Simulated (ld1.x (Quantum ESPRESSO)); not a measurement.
**Pseudopotential generation for Se: PAW, PBE**

Task: generate the file, and judge it by its errors in other configurations, its logarithmic derivatives, its ghosts and its cutoff.

Program: ld1.x (Quantum ESPRESSO) 7.5. Reference atom: PBE, scalar-relativistic, spherical and spin-unpolarised. All values are calculated.

## (1) Starting point

The settings as typed:

```json
{
  "element": "selenium (Se, Z = 34)",
  "type": "PAW",
  "frozen core": "[Ar]",
  "valence charge": "16",
  "reference configuration": "3d10 4s2 4p4",
  "partial waves": "4s (bound): rcut 1.70, rcutus 2.18 bohr; 4s channel at 3.85 Ry: rcut 1.70, rcutus 2.18 bohr; 4p (bound): rcut 2.32, rcutus 3.00 bohr; 4p channel at 4.25 Ry: rcut 2.32, rcutus 3.00 bohr; 3d (bound): rcut 1.64, rcutus 1.84 bohr; 3d channel at -3.55 Ry: rcut 1.64, rcutus 1.84 bohr",
  "local potential": "all-electron potential smoothed inside 1.70 bohr (lloc = -1)",
  "core correction": "Bessel-smoothed model core inside 0.80 bohr",
  "augmentation charge": "PSQ, radius 1.50 bohr"
}
```

An earlier all-electron run gives the scale for the radii.

All-electron outer shells of the reference configuration (PBE, scalar-relativistic, ld1.x):

| shell | level (eV) | outermost node (bohr) | outermost maximum (bohr) |
| --- | --- | --- | --- |
| 3s | -213.51 | 0.24 | 0.50 |
| 3p | -152.98 | 0.21 | 0.50 |
| 3d | -53.12 | – | 0.45 |
| 4s | -17.29 | 0.70 | 1.51 |
| 4p | -6.51 | 0.74 | 1.82 |

## (2) Generation

The input, Se.in:

```
 &input
   title='Se', zed=34., rel=1, dft='PBE', iswitch=3,
   config='[Ar] 3d10 4s2 4p4',
   nld=3, rlderiv=3.25, eminld=-6.0, emaxld=5.0, deld=0.02
 /
 &inputp
   pseudotype=3, lpaw=.true., tm=.true., lloc=-1, rcloc=1.70,
   nlcc=.true., new_core_ps=.true., rcore=0.80,
   which_augfun='PSQ', rmatch_augfun=1.50,
   file_pseudopw='Se.UPF', file_wfcaegen='ae.wfc', file_wfcncgen='nc.wfc', file_beta='beta', file_chi='chi', file_wfcusgen='us.wfc'
 /
6
4S  1  0   2.00   0.00  1.70  2.18  0.0
4S  1  0   0.00   3.85  1.70  2.18  0.0
4P  2  1   4.00   0.00  2.32  3.00  0.0
4P  2  1   0.00   4.25  2.32  3.00  0.0
3D  3  2  10.00   0.00  1.64  1.84  0.0
3D  3  2   0.00  -3.55  1.64  1.84  0.0
 &test
   configts(1)='3d10 4s2 4p4'
 /
```

On the command line:

```bash
ld1.x < Se.in > Se.out
```

What the program wrote to Se.out (without the banner and most projector matrices):

```text
     Program LD1 v.7.5
     --------------------------- All-electron run ----------------------------

     Se
     scalar relativistic calculation

     atomic number is 34.00
     dft =PBE   lsd =0 sic =0 latt =0  beta=0.20 tr2=1.0E-14
     Exchange-correlation= PBE
                           (   1   4   3   4   0   0   0)
     mesh =1211 r(mesh) =  99.34906 a.u. xmin = -7.00 dx = 0.01250
     1 Ry =  13.60569312 eV, c = 137.03599908

     n l     nl                  e(Ry)          e(Ha)          e(eV)
     1 0     1S 1( 2.00)      -919.1109      -459.5554    -12505.1404
     2 0     2S 1( 2.00)      -118.1270       -59.0635     -1607.1992
     2 1     2P 1( 6.00)      -103.8987       -51.9494     -1413.6139
     3 0     3S 1( 2.00)       -15.6929        -7.8465      -213.5132
     3 1     3P 1( 6.00)       -11.2438        -5.6219      -152.9802
     3 2     3D 1(10.00)        -3.9046        -1.9523       -53.1252
     4 0     4S 1( 2.00)        -1.2706        -0.6353       -17.2871
     4 1     4P 1( 4.00)        -0.4786        -0.2393        -6.5114

     final scf error:  7.2E-15 reached in  37 iterations

     Etot =   -4859.930912 Ry,   -2429.965456 Ha,  -66122.728588 eV

     Ekin =    4959.210068 Ry,    2479.605034 Ha,   67473.490323 eV
     Encl =  -11716.142983 Ry,   -5858.071491 Ha, -159406.246009 eV
     Eh   =    2072.608841 Ry,    1036.304420 Ha,   28199.279851 eV
     Exc  =    -175.606838 Ry,     -87.803419 Ha,   -2389.252753 eV

     normalization and overlap integrals

     s(1S/1S) =  1.000000  <r> =   0.0441  <r2> =    0.0026  r(max) =   0.0287
     s(2S/2S) =  1.000000  <r> =   0.1959  <r2> =    0.0453  r(max) =   0.1651
     s(2P/2P) =  1.000000  <r> =   0.1711  <r2> =    0.0359  r(max) =   0.1318
     s(3S/3S) =  1.000000  <r> =   0.5740  <r2> =    0.3794  r(max) =   0.5021
     s(3P/3P) =  1.000000  <r> =   0.5896  <r2> =    0.4078  r(max) =   0.5021
     s(3D/3D) =  1.000000  <r> =   0.6306  <r2> =    0.4978  r(max) =   0.4544
     s(4S/4S) =  1.000000  <r> =   1.7954  <r2> =    3.7077  r(max) =   1.5085
     s(4P/4P) =  1.000000  <r> =   2.3024  <r2> =    6.2781  r(max) =   1.8196

     ------------------------ End of All-electron run ------------------------

     --------------------- Generating PAW atomic setup --------------------

      Generating local potential from pseudized AE potential:
      Matching radius rcloc =   1.7000

      Local pseudo, rcloc= 1.688 Estimated cut-off energy=     8.64 Ry

      Computing core charge for nlcc:

       r > 0.81 : true rho core
      Core charge pseudized with two Bessel functions
      Integrated core pseudo-charge :  10.11
      Wfc-us  4S rcutus= 2.168  Estimated cut-off energy=    10.61 Ry
      Wfc-us  4S rcutus= 2.168  Estimated cut-off energy=    24.80 Ry
      Wfc-us  4P rcutus= 3.000  Estimated cut-off energy=     9.00 Ry
      Wfc-us  4P rcutus= 3.000  Estimated cut-off energy=    11.82 Ry
      Wfc-us  3D rcutus= 1.820  Estimated cut-off energy=    37.77 Ry
      Wfc-us  3D rcutus= 1.820  Estimated cut-off energy=    62.62 Ry

     Required augmentation: PSQ   radius:    1.500000

     Q pseudized with Bessel functions
     Expected ecutrho=     208.7816 due to l1=  2   l2=  2

     Estimated PAW energy = -401.557922 Ryd

     The PAW screened D coefficients
     3.57851     1.82584     0.00000     0.00000     0.00000     0.00000
     1.82584     1.42317     0.00000     0.00000     0.00000     0.00000
     0.00000     0.00000     0.33944     0.16799     0.00000     0.00000
     0.00000     0.00000     0.16799     0.49790     0.00000     0.00000
     0.00000     0.00000     0.00000     0.00000    -4.16070    -2.42954
     0.00000     0.00000     0.00000     0.00000    -2.42954    -3.35709

     The PAW descreened D coefficients (US)
     0.08699    -0.28286     0.00000     0.00000     0.00000     0.00000
    -0.28286    -0.05652     0.00000     0.00000     0.00000     0.00000
     0.00000     0.00000     0.17083     0.27888     0.00000     0.00000
     0.00000     0.00000     0.27888     0.36464     0.00000     0.00000
     0.00000     0.00000     0.00000     0.00000     1.32549    -0.16977
     0.00000     0.00000     0.00000     0.00000    -0.16977    -6.28074

     ------------------- End of pseudopotential generation -------------------

     [... the all-electron block is printed once more ...]


     Computing logarithmic derivative in   3.25408
     Computing logarithmic derivative in   3.25408
     Computing the partial wave expansion
     R is outside the sphere for l=    0 j= 0.00
     R is outside the sphere for l=    0 j= 0.00
     R is outside the sphere for l=    1 j= 0.00
     R is outside the sphere for l=    1 j= 0.00
     R is outside the sphere for l=    2 j= 0.00
     R is outside the sphere for l=    2 j= 0.00

     ---------------------- Testing the pseudopotential ----------------------

     Se
     scalar relativistic calculation

     atomic number is 34.00   valence charge is 16.00
     dft = SLA  PW   PBX  PBC   lsd =0 sic =0 latt =0  beta=0.20 tr2=1.0E-14
     mesh =1211 r(mesh) =  99.34906 xmin = -7.00 dx = 0.01250

     n l     nl             e AE (Ry)        e PS (Ry)    De AE-PS (Ry)
     3 2     3D   1(10.00)       -3.90463       -3.90463       -0.00000
     1 0     4S   1( 2.00)       -1.27058       -1.27058        0.00000
     2 1     4P   1( 4.00)       -0.47858       -0.47858        0.00000

     eps = 1.3E-15  iter =  3

     Etot =   -4859.930912 Ry,   -2429.965456 Ha,  -66122.728588 eV
     Etotps =  -401.557922 Ry,    -200.778961 Ha,   -5463.473860 eV

     Ekin =     416.404635 Ry,     208.202318 Ha,    5665.473679 eV
     Encl =    -871.396259 Ry,    -435.698129 Ha,  -11855.950086 eV
     Ehrt =     229.040541 Ry,     114.520271 Ha,    3116.255318 eV
     Ecxc =    -175.606840 Ry,     -87.803420 Ha,   -2389.252772 eV
     (Ecc =     -27.775530 Ry,     -13.887765 Ha,    -377.905337 eV)

     ---------------------- End of pseudopotential test ----------------------
```

It took 1.5 s on 1 thread, shared host. This counts the later configuration tests of the new file too.

Partial waves on a coarse radial grid (AE all-electron, PS pseudo):

| r (bohr) | 4s AE | 4s PS |
| --- | --- | --- |
| 0.150 | 0.2378 | 0.1864 |
| 0.300 | -0.2265 | 0.3640 |
| 0.450 | -0.3994 | 0.5251 |
| 0.600 | -0.2062 | 0.6628 |
| 0.750 | 0.1039 | 0.7727 |
| 0.900 | 0.3899 | 0.8521 |
| 1.050 | 0.6038 | 0.9007 |
| 1.200 | 0.7410 | 0.9205 |
| 1.350 | 0.8135 | 0.9148 |
| 1.500 | 0.8362 | 0.8883 |
| 1.650 | 0.8229 | 0.8462 |
| 1.800 | 0.7854 | 0.7936 |
| 1.950 | 0.7329 | 0.7346 |
| 2.100 | 0.6723 | 0.6724 |
| 2.250 | 0.6086 | 0.6086 |
| 2.400 | 0.5453 | 0.5453 |
| 2.550 | 0.4844 | 0.4844 |
| 2.700 | 0.4275 | 0.4275 |
| 2.850 | 0.3751 | 0.3751 |
| 3.000 | 0.3276 | 0.3276 |
| 3.150 | 0.2851 | 0.2851 |
| 3.300 | 0.2473 | 0.2473 |
| 3.450 | 0.2139 | 0.2139 |
| 3.600 | 0.1846 | 0.1846 |
| 3.750 | 0.1590 | 0.1590 |
| 3.900 | 0.1367 | 0.1367 |

## (3) Configuration tests

The input, Se.test.in:

```
 &input
   title='Se', zed=34., rel=1, dft='PBE', iswitch=2,
   config='[Ar] 3d10 4s2 4p4'
 /
 &test
   file_pseudo='Se.UPF', nconf=8,
   configts(1)='3d10 4s2 4p4',
   configts(2)='3d10 4s2 4p3',
   configts(3)='3d10 4s2 4p2',
   configts(4)='3d10 4s2 4p1',
   configts(5)='3d10 4s2 4p3.5',
   configts(6)='3d10 4s0 4p6',
   configts(7)='3d10 4s2 4p0',
   configts(8)='3d10 4s2 4p4.3'
 /
```

On the command line:

```bash
ld1.x < Se.test.in > Se.test.out
```

Se.test.out, the pseudopotential blocks:

```text
     ---------------------- Testing the pseudopotential ----------------------

     Se
     scalar relativistic calculation

     atomic number is 34.00   valence charge is 16.00
     dft =SLA  PW   PBX  PBC   lsd =0 sic =0 latt =0  beta=0.20 tr2=1.0E-14
     mesh =1211 r(mesh) =  99.34906 xmin = -7.00 dx = 0.01250

     n l     nl             e AE (Ry)        e PS (Ry)    De AE-PS (Ry)
     3 2     3D   1(10.00)       -3.90463       -3.90463       -0.00000
     1 0     4S   1( 2.00)       -1.27058       -1.27058        0.00000
     2 1     4P   1( 4.00)       -0.47858       -0.47858        0.00000

     eps = 1.3E-15  iter =  3

     Etot =   -4859.930912 Ry,   -2429.965456 Ha,  -66122.728588 eV
     Etotps =  -401.557922 Ry,    -200.778961 Ha,   -5463.473860 eV

     Ekin =     416.404635 Ry,     208.202318 Ha,    5665.473679 eV
     Encl =    -871.396259 Ry,    -435.698129 Ha,  -11855.950086 eV
     Ehrt =     229.040541 Ry,     114.520271 Ha,    3116.255318 eV
     Ecxc =    -175.606840 Ry,     -87.803420 Ha,   -2389.252772 eV
     (Ecc =     -27.775530 Ry,     -13.887765 Ha,    -377.905337 eV)

     ---------------------- End of pseudopotential test ----------------------
```

7 tests gave no usable energy difference (3d10 4s2 4p3; 3d10 4s2 4p2; 3d10 4s2 4p1; 3d10 4s2 4p3.5; others); the test run stopped with "negative rho".

## (4) Scattering by logarithmic derivatives

Taken from the files of the generation run. The phase is arctan(r·u′/u) with u = r·R, unwrapped, with energies in Ry. A pole is an energy at which the radial function vanishes at the test radius. The pseudo phase is shifted by a multiple of π to meet the all-electron one at the reference energy. Levels narrower than the energy grid can be missing from the poles. The last column is the largest difference on the grid between −1 and +1 Ry.

```tsv
channel	radius (bohr)	reference (Ry)	poles AE	poles PS	window around the reference with phases within 0.05 rad (Ry)	largest difference near zero (rad)
s	3.25	-1.27	-1.12, 3.12	-1.12, 3.12	the whole range	0.019
p	3.25	-0.48	-0.12, 4.05	-0.13, 4.05	below 1.3	0.011
d	3.25	-3.90	-3.91, 1.47	-3.91, 1.42	below 2.5	0.048
```

Phases (rad) along the scan:

| E (Ry) | d AE | d PS | s AE | s PS |
| --- | --- | --- | --- | --- |
| -6.00 | 1.447 | 1.447 | 1.439 | 1.439 |
| -5.48 | 1.441 | 1.441 | 1.432 | 1.432 |
| -4.96 | 1.435 | 1.435 | 1.424 | 1.424 |
| -4.44 | 1.427 | 1.427 | 1.414 | 1.414 |
| -3.92 | 1.412 | 1.412 | 1.402 | 1.402 |
| -3.40 | -1.734 | -1.734 | 1.386 | 1.386 |
| -2.88 | -1.748 | -1.748 | 1.363 | 1.363 |
| -2.36 | -1.766 | -1.766 | 1.325 | 1.325 |
| -1.84 | -1.790 | -1.790 | 1.232 | 1.232 |
| -1.32 | -1.827 | -1.827 | -0.948 | -0.948 |
| -0.80 | -1.889 | -1.889 | -1.734 | -1.735 |
| -0.28 | -2.027 | -2.028 | -1.865 | -1.867 |
| 0.24 | -2.611 | -2.633 | -2.066 | -2.069 |
| 0.76 | -4.289 | -4.315 | -2.762 | -2.781 |
| 1.28 | -4.654 | -4.668 | -4.107 | -4.117 |
| 1.80 | -4.793 | -4.809 | -4.482 | -4.485 |
| 2.32 | -4.920 | -4.950 | -4.612 | -4.614 |
| 2.84 | -5.179 | -5.297 | -4.684 | -4.684 |
| 3.36 | -6.497 | -6.913 | -4.734 | -4.734 |
| 3.88 | -7.498 | -7.567 | -4.780 | -4.780 |
| 4.40 | -7.695 | -7.721 | -4.832 | -4.832 |
| 4.92 | -7.778 | -7.793 | -4.907 | -4.911 |

## (5) Plane-wave convergence, by spherical Bessel functions

This step uses the generator's waves and projectors in a separate script. Basis: spherical Bessel functions vanishing at 20 bohr, q² up to the cutoff; potential fixed at the reference.

All-electron valence levels (Ry): 4s -1.2706, 4p -0.4786, 3d -3.9046. The lowest levels of each channel (Ry) by cutoff; the last column sums, over occupied levels, occupation times the distance from the level at 400 Ry. A positive value at high cutoff is not a bound level.

| cutoff (Ry) | s #1 | p #1 | d #1 | f #1 | Σ f·Δε (mRy) |
| --- | --- | --- | --- | --- | --- |
| 8 | -1.2688 | -0.4780 | -3.5480 | 0.1158 | 3572.1 |
| 12 | -1.2705 | -0.4785 | -3.7976 | 0.1158 | 1070.4 |
| 18 | -1.2706 | -0.4786 | -3.8841 | 0.1158 | 205.1 |
| 25 | -1.2706 | -0.4786 | -3.9003 | 0.1158 | 43.7 |
| 30 | -1.2706 | -0.4786 | -3.9035 | 0.1158 | 11.2 |
| 35 | -1.2706 | -0.4786 | -3.9043 | 0.1158 | 2.8 |
| 40 | -1.2706 | -0.4786 | -3.9044 | 0.1158 | 1.9 |
| 50 | -1.2706 | -0.4786 | -3.9046 | 0.1158 | 0.7 |
| 60 | -1.2706 | -0.4786 | -3.9046 | 0.1158 | 0.3 |
| 400 | -1.2706 | -0.4786 | -3.9046 | 0.1158 | 0.0 |

The sum stays within 10 mRy from 35 Ry and within 1 mRy from 50 Ry. The sum leaves out empty levels, which can need more. Ghost test: no level below the all-electron spectrum of its channel (s, p, d, f tested).

## (6) Outcome

| quantity | value |
| --- | --- |
| cutoffs for 10 and 1 mRy, occupied levels | 35 Ry and 50 Ry |
| bound ghosts | none found |
| configuration tests | no usable energy difference |
| largest phase difference near zero energy, channels read | 0.048 rad |
| lowest eigenvalue of the overlap (Bessel basis) | 0.055 (d) |
| density cutoff estimated by the generator | 209 Ry |

What this shows: The test run broke off, so later configurations gave nothing; no test gave an energy difference. The potential is soft on the atom at that tolerance: the looser tolerance needs 35 Ry. The slowest occupied level is 3d: taken alone it needs 35 Ry to come within 1 mRy, against 10 Ry for 4s. The Bessel-basis test finds no level below the valence levels. Near zero energy the largest phase difference among the channels read is 0.05 rad, in the d channel. These are tests on the free atom; a crystal test is still owed.
